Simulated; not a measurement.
# Hf2AgO4: the cost of one run

Method: DFT PBEsol, scalar-relativistic, plane waves, PAW.

2 further runs of the same task are left out: 2 set aside as unsound or not needed.

## (1) Starting point

The structure is cubic, space group Fm-3m (No. 225). Conventional cell: a = 5.115 Å, b = 5.115 Å, c = 5.115 Å, α = 90.00°, β = 90.00°, γ = 90.00°. Hf (site symmetry m-3m) is surrounded by 8 O at 2.21 Å. Around O (site symmetry -43m) lie 4 Hf at 2.21 Å.

Structure file:

```
CELL_PARAMETERS angstrom
0.00000 2.55750 2.55750
2.55750 0.00000 2.55750
2.55750 2.55750 0.00000
ATOMIC_POSITIONS crystal
Hf 0.00000 0.00000 0.00000
O 0.25000 0.25000 0.25000
O 0.75000 0.75000 0.75000
```

The structure comes from the Crystallography Open Database.

## (9) Plan of the scan

Atoms count from 1 in the order of the input.

Ag is moved over the surface cell; relaxed at each place: the height of the adsorbate's atoms; substrate rigid; the origin of the map has the adsorbate above O6.

First coordinate, position of Ag7 along the first surface vector, from above O6: 6 values from 0.000 to 0.833, periodic. Second coordinate, position of Ag7 along the second surface vector, from above O6: 6 values from 0.000 to 0.833, periodic.

Relaxed at each point: the height of the adsorbate's atoms; substrate rigid. Points are written as (first, second).

The two vectors of the plane (Å): (3.567, 0.000, 0.000); (-1.784, 3.089, 0.000).

(The set-up runs are not shown.)

## (10) Grid point (0/6, 0/6) of the map's two axes

The input, input.yaml:

```yaml
crystal:
  lattice:
    - [3.5670651986, 0.0, 0.0]
    - [-1.7835325993, 3.0891690789, 0.0]
    - [0.0, 0.0, 19.8143927302]
  atoms:
    - { symbol: O, position: [0.0, 0.0, 0.2018734591] }
    - { symbol: Hf, position: [0.6666666667, 0.3333333333, 0.2386206935] }
    - { symbol: O, position: [0.3333333333, 0.6666666667, 0.2753679279] }
    - { symbol: O, position: [0.6666666667, 0.3333333333, 0.3435241996] }
    - { symbol: Hf, position: [0.3333333333, 0.6666666667, 0.3804726551] }
    - { symbol: O, position: [0.0, 0.0, 0.4196138051] }
    - { symbol: Ag, position: [0.0, 0.0, 0.5266067385], spin: 1.0 }
basis:
  ecutwfc: 420
kpoints:
  mp_grid: { grid: [9, 9, 1] }
hamiltonian:
  xc: pbesol
  pseudopotentials: { kind: paw, paw: { folder: soft_1 } }
scf:
  occupations: { method: gaussian, width: 0.05 }
output:
  forces: true
  eigenvalues: true
  populations: true
magnetization:
  spin_polarized: true
relax:
  adjacent_minimum: "off"
  f_tol: 0.025
  max_steps: 16
  constraints: [{ sites: [0, 1, 2, 3, 4, 5] }, { sites: [6], fix: xy }]
efield:
  axis: 3
  dipole_correction: true
  ramp_width: 0.04
```

Launch:

```sh
$ dft run input.yaml --threads 2 --pin off --max-ram 6144MiB --backend cpu --events-out ev --progress --plain --runs-dir out
```

**Question.** How long does this run take on 2 threads of AMD EPYC 9R45 (Zen 5), shared host, and how much memory does it need?

About 31 s, with a peak of 0.69 GiB.
